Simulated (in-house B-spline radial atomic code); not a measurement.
**Db⁵⁺: a fraction of an electron moved 5f → 6f**

Aim: the energy of Db⁵⁺ as a fraction of an electron is moved 5f → 6f, to see how far it bends away from a straight line.

Method: scalar-relativistic (spin-free one-electron X2C) PBE0, spin-polarised, spherical fractional occupations, Fermi nucleus, basis-set limit. Code: in-house B-spline radial atomic code version 1.

## Step 1: The atom as given

| Quantity | Value |
| --- | --- |
| element | dubnium (Z = 105) |
| charge | +5 |
| electrons | 100 |
| configuration | [Rn] 5f14 |
| Hamiltonian | scalar-relativistic (X2C) |
| nucleus | Fermi, rms radius 5.960 fm |

Outer shells as boxes (Hund's rule):

[Rn] 5f14
```
[Rn] core
5f [↑↓][↑↓][↑↓][↑↓][↑↓][↑↓][↑↓]
```

Where spins are not typed, each open shell is filled with up spins first.

## Step 2: The start, at fraction 0

Input settings:

```ini
Z = 105
electrons = 100.0
configuration = [Rn] 5f14
hamiltonian = x2c
method = pbe0
spin_polarised = True
nucleus = fermi
rms_radius = 5.959947587995139
mass_number = 268
atomic_mass = 268.125669
speed_of_light = 137.035999084
```

Main fields of the result record, rounded:

```text
{
  "status": "converged",
  "scf [iteration, energy, orbital gradient]": [
    [1, -39499.2559965, 2.46],
    [2, -39508.0222747, 0.61],
    [3, -39515.5483347, 0.135],
    [4, -39515.7570218, 0.0464],
    [5, -39515.7805178, 0.0197],
    [6, -39515.7836802, 0.00138],
    [7, -39515.7836885, 0.000151],
    [8, -39515.7836888, 8.85e-05],
    [9, -39515.783689, 2.43e-06],
    [10, -39515.783689, 3.45e-07]
  ],
  "energy [hartree]": {"total": -39515.783689, "kinetic": 52920.2583855, "nuclear": -106089.257092, "coulomb": 14280.1015188, "exact_exchange": -153.856465338, "xc": -473.030035995},
  "orbitals [hartree, bohr; up spins, the down spins are equal]": [
    ["name", "occ", "eps", "<r>", "<r^2>", "<1/r>", "r_max"],
    ["1s up", 1.0, -5918.8852, 0.010028, 0.00015013, 193.78, 0.0050729],
    ["2s up", 1.0, -1170.6956, 0.04515, 0.002496, 47.612, 0.038526],
    ["2p up", 3.0, -930.49757, 0.044107, 0.0024114, 29.846, 0.033634],
    ["3s up", 1.0, -310.13897, 0.11937, 0.016495, 16.265, 0.1113],
    ["3p up", 3.0, -244.96908, 0.12617, 0.018618, 11.664, 0.11663],
    ["3d up", 5.0, -194.65482, 0.11719, 0.016053, 10.22, 0.096705],
    ["4s up", 1.0, -86.967758, 0.25697, 0.074756, 6.7529, 0.24699],
    ["4p up", 3.0, -65.619661, 0.28118, 0.089976, 5.2048, 0.26887],
    ["4d up", 5.0, -46.632272, 0.29253, 0.098435, 4.5577, 0.27318],
    ["5s up", 1.0, -22.509934, 0.51728, 0.29943, 3.0116, 0.49811],
    ["5p up", 3.0, -15.500045, 0.58678, 0.38671, 2.3917, 0.55817],
    ["4f up", 7.0, -28.834942, 0.2807, 0.091142, 4.1846, 0.23184],
    ["5d up", 5.0, -8.8511169, 0.67646, 0.5194, 1.9833, 0.62242],
    ["6s up", 1.0, -5.1504984, 1.1092, 1.3716, 1.2567, 1.0262],
    ["6p up", 3.0, -3.375052, 1.3584, 2.0616, 0.96159, 1.2312],
    ["5f up", 7.0, -2.9222852, 0.88616, 0.92825, 1.4763, 0.7224]
  ],
  "sum_r [bohr^k]": {"-1": 1084.642, "1": 45.69348, "2": 39.49581}
}
```

It took 0.75 s on 1 thread, shared host.

## Step 3: 0.125 electron moved 5f → 6f

The settings differ from step 2 so:

```diff
@@ -2,3 +2,3 @@
 electrons = 100.0
-configuration = [Rn] 5f14
+configuration = [Rn] 5f13.875 6f0.125
 hamiltonian = x2c
```

Result record:

```text
{
  "status": "converged",
  "scf [iteration, energy, orbital gradient]": [
    [1, -39498.8501885, 2.46],
    [2, -39507.8103479, 0.609],
    [3, -39515.2887509, 0.134],
    [4, -39515.4986044, 0.0465],
    [5, -39515.5221571, 0.021],
    [6, -39515.5253004, 0.00146],
    [7, -39515.5253082, 8.69e-05],
    [8, -39515.5253082, 3.64e-05],
    [9, -39515.5253082, 2.85e-06],
    [10, -39515.5253082, 3.39e-07]
  ],
  "energy [hartree]": {"total": -39515.5253082, "kinetic": 52920.1254735, "nuclear": -106083.170353, "coulomb": 14274.2840289, "exact_exchange": -153.813549763, "xc": -472.950907624},
  "orbitals [hartree, bohr; first row names the columns]": [
    ["name", "occ", "eps", "<r>"],
    ["1s up", 1.0, -5918.9439, 0.010028],
    ["1s down", 1.0, -5918.9439, 0.010028],
    ["2s up", 1.0, -1170.7562, 0.04515],
    ["2s down", 1.0, -1170.7561, 0.04515],
    ["2p up", 3.0, -930.5581, 0.044107],
    ["2p down", 3.0, -930.55805, 0.044107],
    ["3s up", 1.0, -310.20189, 0.11937],
    ["3s down", 1.0, -310.20074, 0.11937],
    ["3p up", 3.0, -245.03206, 0.12617],
    ["3p down", 3.0, -245.03076, 0.12617],
    ["3d up", 5.0, -194.71771, 0.11719],
    ["3d down", 5.0, -194.71648, 0.11719],
    ["4s up", 1.0, -87.029863, 0.25697],
    ["4s down", 1.0, -87.029163, 0.25697],
    ["4p up", 3.0, -65.681541, 0.28118],
    ["4p down", 3.0, -65.680955, 0.28118],
    ["4d up", 5.0, -46.69413, 0.29253],
    ["4d down", 5.0, -46.69344, 0.29252],
    ["5s up", 1.0, -22.571819, 0.51726],
    ["5s down", 1.0, -22.568384, 0.51723],
    ["5p up", 3.0, -15.561224, 0.5867],
    ["5p down", 3.0, -15.556821, 0.58667],
    ["4f up", 7.0, -28.897296, 0.28069],
    ["4f down", 7.0, -28.895942, 0.2807],
    ["5d up", 5.0, -8.9106423, 0.67619],
    ["5d down", 5.0, -8.9051346, 0.67618],
    ["6s up", 1.0, -5.1973616, 1.1074],
    ["6s down", 1.0, -5.1942944, 1.1075],
    ["6p up", 3.0, -3.4142114, 1.3547],
    ["6p down", 3.0, -3.4115898, 1.3545],
    ["5f up", 7.0, -2.9761518, 0.88354],
    ["5f down", 6.875, -2.9678196, 0.88388],
    ["6f up", 0.125, -0.88806841, 3.2931]
  ],
  "sum_r [bohr^k]": {"-1": 1084.584, "1": 45.93054, "2": 40.72586},
  "energy_minus_base [hartree]": 0.258380744
}
```

Wall time 0.56 s (1 thread, shared host).

energy_minus_base is the energy less that of the reference run.

## Step 4: 0.25 electron moved 5f → 6f

The settings differ from step 3 so:

```diff
@@ -2,3 +2,3 @@
 electrons = 100.0
-configuration = [Rn] 5f13.875 6f0.125
+configuration = [Rn] 5f13.75 6f0.25
 hamiltonian = x2c
```

Result record:

```text
{
  "status": "converged",
  "scf [iteration, energy, orbital gradient]": [
    [1, -39498.4414551, 2.46],
    [2, -39507.5928389, 0.608],
    [3, -39515.0253871, 0.133],
    [4, -39515.2366169, 0.0466],
    [5, -39515.2602494, 0.021],
    [6, -39515.263376, 0.00148],
    [7, -39515.2633836, 7.01e-05],
    [8, -39515.2633836, 2.48e-05],
    [9, -39515.2633836, 8.14e-06],
    [10, -39515.2633836, 3.1e-07]
  ],
  "energy [hartree]": {"total": -39515.2633836, "kinetic": 52919.9898267, "nuclear": -106077.099997, "coulomb": 14268.4907825, "exact_exchange": -153.771195614, "xc": -472.872800657},
  "orbitals [hartree, bohr; first row names the columns]": [
    ["name", "occ", "eps", "<r>"],
    ["1s up", 1.0, -5919.0024, 0.010028],
    ["1s down", 1.0, -5919.0024, 0.010028],
    ["2s up", 1.0, -1170.8166, 0.04515],
    ["2s down", 1.0, -1170.8165, 0.04515],
    ["2p up", 3.0, -930.61849, 0.044107],
    ["2p down", 3.0, -930.6184, 0.044107],
    ["3s up", 1.0, -310.26471, 0.11937],
    ["3s down", 1.0, -310.26238, 0.11937],
    ["3p up", 3.0, -245.09493, 0.12617],
    ["3p down", 3.0, -245.09231, 0.12617],
    ["3d up", 5.0, -194.78049, 0.1172],
    ["3d down", 5.0, -194.77802, 0.11719],
    ["4s up", 1.0, -87.09183, 0.25697],
    ["4s down", 1.0, -87.090421, 0.25697],
    ["4p up", 3.0, -65.743279, 0.28118],
    ["4p down", 3.0, -65.742099, 0.28118],
    ["4d up", 5.0, -46.755844, 0.29252],
    ["4d down", 5.0, -46.754456, 0.29252],
    ["5s up", 1.0, -22.633527, 0.51723],
    ["5s down", 1.0, -22.626621, 0.51718],
    ["5p up", 3.0, -15.622205, 0.58663],
    ["5p down", 3.0, -15.613358, 0.58657],
    ["4f up", 7.0, -28.959513, 0.28069],
    ["4f down", 7.0, -28.95679, 0.28069],
    ["5d up", 5.0, -8.9699366, 0.67592],
    ["5d down", 5.0, -8.9588775, 0.67589],
    ["6s up", 1.0, -5.2438744, 1.1057],
    ["6s down", 1.0, -5.2376974, 1.1059],
    ["6p up", 3.0, -3.4530059, 1.3509],
    ["6p down", 3.0, -3.4477423, 1.3506],
    ["5f up", 7.0, -3.0297747, 0.88095],
    ["5f down", 6.75, -3.0130485, 0.88164],
    ["6f up", 0.25, -0.90181015, 3.264]
  ],
  "sum_r [bohr^k]": {"-1": 1084.527, "1": 46.16133, "2": 41.90685},
  "energy_minus_base [hartree]": 0.520305374
}
```

Wall time 0.56 s (1 thread, shared host).

## Step 5: 0.375 electron moved 5f → 6f

The settings differ from step 4 so:

```diff
@@ -2,3 +2,3 @@
 electrons = 100.0
-configuration = [Rn] 5f13.75 6f0.25
+configuration = [Rn] 5f13.625 6f0.375
 hamiltonian = x2c
```

Result record:

```text
{
  "status": "converged",
  "scf [iteration, energy, orbital gradient]": [
    [1, -39498.0297128, 2.46],
    [2, -39507.3694366, 0.607],
    [3, -39514.7579701, 0.132],
    [4, -39514.9706717, 0.0467],
    [5, -39514.9943768, 0.021],
    [6, -39514.9974874, 0.00149],
    [7, -39514.9974948, 9.7e-05],
    [8, -39514.9974949, 6.38e-05],
    [9, -39514.997495, 5.73e-06],
    [10, -39514.997495, 3.06e-07]
  ],
  "energy [hartree]": {"total": -39514.997495, "kinetic": 52919.8510054, "nuclear": -106071.04396, "coulomb": 14262.7200697, "exact_exchange": -153.729390947, "xc": -472.795219117},
  "orbitals [hartree, bohr; first row names the columns]": [
    ["name", "occ", "eps", "<r>"],
    ["1s up", 1.0, -5919.0608, 0.010028],
    ["1s down", 1.0, -5919.0608, 0.010028],
    ["2s up", 1.0, -1170.8769, 0.04515],
    ["2s down", 1.0, -1170.8768, 0.04515],
    ["2p up", 3.0, -930.67876, 0.044107],
    ["2p down", 3.0, -930.67863, 0.044107],
    ["3s up", 1.0, -310.32742, 0.11937],
    ["3s down", 1.0, -310.32391, 0.11937],
    ["3p up", 3.0, -245.1577, 0.12617],
    ["3p down", 3.0, -245.15375, 0.12617],
    ["3d up", 5.0, -194.84317, 0.1172],
    ["3d down", 5.0, -194.83945, 0.11719],
    ["4s up", 1.0, -87.153676, 0.25697],
    ["4s down", 1.0, -87.151552, 0.25697],
    ["4p up", 3.0, -65.80489, 0.28118],
    ["4p down", 3.0, -65.803111, 0.28118],
    ["4d up", 5.0, -46.81743, 0.29252],
    ["4d down", 5.0, -46.815336, 0.29252],
    ["5s up", 1.0, -22.695074, 0.51721],
    ["5s down", 1.0, -22.684662, 0.51713],
    ["5p up", 3.0, -15.683004, 0.58655],
    ["5p down", 3.0, -15.669671, 0.58646],
    ["4f up", 7.0, -29.021609, 0.28068],
    ["4f down", 7.0, -29.017503, 0.28069],
    ["5d up", 5.0, -9.0290154, 0.67564],
    ["5d down", 5.0, -9.0123632, 0.67559],
    ["6s up", 1.0, -5.2900394, 1.1039],
    ["6s down", 1.0, -5.280724, 1.1042],
    ["6p up", 3.0, -3.4914352, 1.3471],
    ["6p down", 3.0, -3.4835205, 1.3468],
    ["5f up", 7.0, -3.0831665, 0.87839],
    ["5f down", 6.625, -3.0579889, 0.87943],
    ["6f up", 0.375, -0.91506183, 3.2338]
  ],
  "sum_r [bohr^k]": {"-1": 1084.469, "1": 46.38566, "2": 43.03622},
  "energy_minus_base [hartree]": 0.786194017
}
```

Wall time 0.57 s (1 thread, shared host).

## Step 6: 0.5 electron moved 5f → 6f

The settings differ from step 5 so:

```diff
@@ -2,3 +2,3 @@
 electrons = 100.0
-configuration = [Rn] 5f13.625 6f0.375
+configuration = [Rn] 5f13.5 6f0.5
 hamiltonian = x2c
```

Result record:

```text
{
  "status": "converged",
  "scf [iteration, energy, orbital gradient]": [
    [1, -39497.6149617, 2.46],
    [2, -39507.1401474, 0.606],
    [3, -39514.486533, 0.132],
    [4, -39514.700791, 0.0468],
    [5, -39514.7245637, 0.0209],
    [6, -39514.7276588, 0.00149],
    [7, -39514.7276661, 0.000112],
    [8, -39514.7276661, 7.88e-05],
    [9, -39514.7276663, 5e-06],
    [10, -39514.7276663, 2.91e-07]
  ],
  "energy [hartree]": {"total": -39514.7276663, "kinetic": 52919.708986, "nuclear": -106065.002689, "coulomb": 14256.9723416, "exact_exchange": -153.688146334, "xc": -472.718158096},
  "orbitals [hartree, bohr; first row names the columns]": [
    ["name", "occ", "eps", "<r>"],
    ["1s up", 1.0, -5919.119, 0.010028],
    ["1s down", 1.0, -5919.1191, 0.010028],
    ["2s up", 1.0, -1170.9371, 0.04515],
    ["2s down", 1.0, -1170.9369, 0.04515],
    ["2p up", 3.0, -930.73892, 0.044107],
    ["2p down", 3.0, -930.73873, 0.044107],
    ["3s up", 1.0, -310.39003, 0.11937],
    ["3s down", 1.0, -310.38532, 0.11937],
    ["3p up", 3.0, -245.22037, 0.12617],
    ["3p down", 3.0, -245.21507, 0.12617],
    ["3d up", 5.0, -194.90575, 0.1172],
    ["3d down", 5.0, -194.90077, 0.11719],
    ["4s up", 1.0, -87.215396, 0.25697],
    ["4s down", 1.0, -87.212549, 0.25697],
    ["4p up", 3.0, -65.866371, 0.28118],
    ["4p down", 3.0, -65.863984, 0.28117],
    ["4d up", 5.0, -46.878884, 0.29252],
    ["4d down", 5.0, -46.876077, 0.29251],
    ["5s up", 1.0, -22.756454, 0.51718],
    ["5s down", 1.0, -22.742502, 0.51708],
    ["5p up", 3.0, -15.743614, 0.58647],
    ["5p down", 3.0, -15.725757, 0.58635],
    ["4f up", 7.0, -29.083579, 0.28068],
    ["4f down", 7.0, -29.078075, 0.28068],
    ["5d up", 5.0, -9.0878733, 0.67536],
    ["5d down", 5.0, -9.0655869, 0.67529],
    ["6s up", 1.0, -5.3358483, 1.1022],
    ["6s down", 1.0, -5.3233713, 1.1026],
    ["6p up", 3.0, -3.5294891, 1.3433],
    ["6p down", 3.0, -3.5189208, 1.3431],
    ["5f up", 7.0, -3.136321, 0.87588],
    ["5f down", 6.5, -3.1026368, 0.87725],
    ["6f up", 0.5, -0.928362, 3.2032]
  ],
  "sum_r [bohr^k]": {"-1": 1084.412, "1": 46.60347, "2": 44.11372},
  "energy_minus_base [hartree]": 1.05602272
}
```

Run time: 0.57 s. Hardware: 1 thread, shared host.

## Step 7: 0.625 electron moved 5f → 6f

The settings differ from step 6 so:

```diff
@@ -2,3 +2,3 @@
 electrons = 100.0
-configuration = [Rn] 5f13.5 6f0.5
+configuration = [Rn] 5f13.375 6f0.625
 hamiltonian = x2c
```

Result record:

```text
{
  "status": "converged",
  "scf [iteration, energy, orbital gradient]": [
    [1, -39497.1972107, 2.46],
    [2, -39506.9050093, 0.606],
    [3, -39514.2111185, 0.131],
    [4, -39514.4270136, 0.0469],
    [5, -39514.4508508, 0.0209],
    [6, -39514.4539309, 0.00148],
    [7, -39514.4539381, 0.000118],
    [8, -39514.4539382, 8.1e-05],
    [9, -39514.4539383, 4.65e-06],
    [10, -39514.4539383, 2.68e-07]
  ],
  "energy [hartree]": {"total": -39514.4539383, "kinetic": 52919.5637715, "nuclear": -106058.977871, "coulomb": 14251.2492836, "exact_exchange": -153.647475055, "xc": -472.641647346},
  "orbitals [hartree, bohr; first row names the columns]": [
    ["name", "occ", "eps", "<r>"],
    ["1s up", 1.0, -5919.1772, 0.010028],
    ["1s down", 1.0, -5919.1772, 0.010028],
    ["2s up", 1.0, -1170.9972, 0.04515],
    ["2s down", 1.0, -1170.997, 0.04515],
    ["2p up", 3.0, -930.79893, 0.044107],
    ["2p down", 3.0, -930.79869, 0.044107],
    ["3s up", 1.0, -310.45253, 0.11937],
    ["3s down", 1.0, -310.44661, 0.11937],
    ["3p up", 3.0, -245.28292, 0.12617],
    ["3p down", 3.0, -245.27626, 0.12617],
    ["3d up", 5.0, -194.96821, 0.1172],
    ["3d down", 5.0, -194.96195, 0.11719],
    ["4s up", 1.0, -87.276973, 0.25696],
    ["4s down", 1.0, -87.273394, 0.25697],
    ["4p up", 3.0, -65.927703, 0.28117],
    ["4p down", 3.0, -65.924703, 0.28117],
    ["4d up", 5.0, -46.940188, 0.29252],
    ["4d down", 5.0, -46.936659, 0.29251],
    ["5s up", 1.0, -22.817651, 0.51716],
    ["5s down", 1.0, -22.800122, 0.51703],
    ["5p up", 3.0, -15.804017, 0.58639],
    ["5p down", 3.0, -15.781596, 0.58624],
    ["4f up", 7.0, -29.145405, 0.28067],
    ["4f down", 7.0, -29.13849, 0.28068],
    ["5d up", 5.0, -9.1464926, 0.67507],
    ["5d down", 5.0, -9.1185312, 0.675],
    ["6s up", 1.0, -5.3812833, 1.1004],
    ["6s down", 1.0, -5.3656241, 1.1009],
    ["6p up", 3.0, -3.5671541, 1.3396],
    ["6p down", 3.0, -3.5539288, 1.3395],
    ["5f up", 7.0, -3.1892215, 0.8734],
    ["5f down", 6.375, -3.1469758, 0.87511],
    ["6f up", 0.625, -0.94164688, 3.1723]
  ],
  "sum_r [bohr^k]": {"-1": 1084.354, "1": 46.81475, "2": 45.13999},
  "energy_minus_base [hartree]": 1.32975066
}
```

Run time: 0.56 s. Hardware: 1 thread, shared host.

## Step 8: 0.75 electron moved 5f → 6f

The settings differ from step 7 so:

```diff
@@ -2,3 +2,3 @@
 electrons = 100.0
-configuration = [Rn] 5f13.375 6f0.625
+configuration = [Rn] 5f13.25 6f0.75
 hamiltonian = x2c
```

Result record:

```text
{
  "status": "converged",
  "scf [iteration, energy, orbital gradient]": [
    [1, -39496.7764643, 2.46],
    [2, -39506.664059, 0.605],
    [3, -39513.9317594, 0.13],
    [4, -39514.1493704, 0.047],
    [5, -39514.1732697, 0.0208],
    [6, -39514.1763357, 0.00146],
    [7, -39514.1763429, 0.000117],
    [8, -39514.1763429, 7.73e-05],
    [9, -39514.1763431, 4.47e-06],
    [10, -39514.1763431, 2.38e-07]
  ],
  "energy [hartree]": {"total": -39514.1763431, "kinetic": 52919.4153556, "nuclear": -106052.971002, "coulomb": 14245.5524058, "exact_exchange": -153.607391814, "xc": -472.565710209},
  "orbitals [hartree, bohr; first row names the columns]": [
    ["name", "occ", "eps", "<r>"],
    ["1s up", 1.0, -5919.2351, 0.010028],
    ["1s down", 1.0, -5919.2352, 0.010028],
    ["2s up", 1.0, -1171.0571, 0.04515],
    ["2s down", 1.0, -1171.0568, 0.04515],
    ["2p up", 3.0, -930.85879, 0.044107],
    ["2p down", 3.0, -930.85851, 0.044107],
    ["3s up", 1.0, -310.51489, 0.11937],
    ["3s down", 1.0, -310.50775, 0.11937],
    ["3p up", 3.0, -245.34534, 0.12617],
    ["3p down", 3.0, -245.3373, 0.12617],
    ["3d up", 5.0, -195.03054, 0.1172],
    ["3d down", 5.0, -195.02298, 0.11719],
    ["4s up", 1.0, -87.338389, 0.25696],
    ["4s down", 1.0, -87.334072, 0.25697],
    ["4p up", 3.0, -65.988869, 0.28117],
    ["4p down", 3.0, -65.985249, 0.28117],
    ["4d up", 5.0, -47.001324, 0.29252],
    ["4d down", 5.0, -46.997066, 0.29251],
    ["5s up", 1.0, -22.878646, 0.51713],
    ["5s down", 1.0, -22.857506, 0.51697],
    ["5p up", 3.0, -15.864199, 0.58631],
    ["5p down", 3.0, -15.837174, 0.58613],
    ["4f up", 7.0, -29.207071, 0.28067],
    ["4f down", 7.0, -29.198729, 0.28068],
    ["5d up", 5.0, -9.2048577, 0.67479],
    ["5d down", 5.0, -9.1711804, 0.67469],
    ["6s up", 1.0, -5.4263296, 1.0987],
    ["6s down", 1.0, -5.4074692, 1.0993],
    ["6p up", 3.0, -3.6044215, 1.336],
    ["6p down", 3.0, -3.5885318, 1.3359],
    ["5f up", 7.0, -3.2418533, 0.87096],
    ["5f down", 6.25, -3.1909914, 0.87299],
    ["6f up", 0.75, -0.95482992, 3.1415]
  ],
  "sum_r [bohr^k]": {"-1": 1084.297, "1": 47.0196, "2": 46.11657},
  "energy_minus_base [hartree]": 1.60734589
}
```

Wall time 0.56 s (1 thread, shared host).

(Continued in part 2 of 2.)
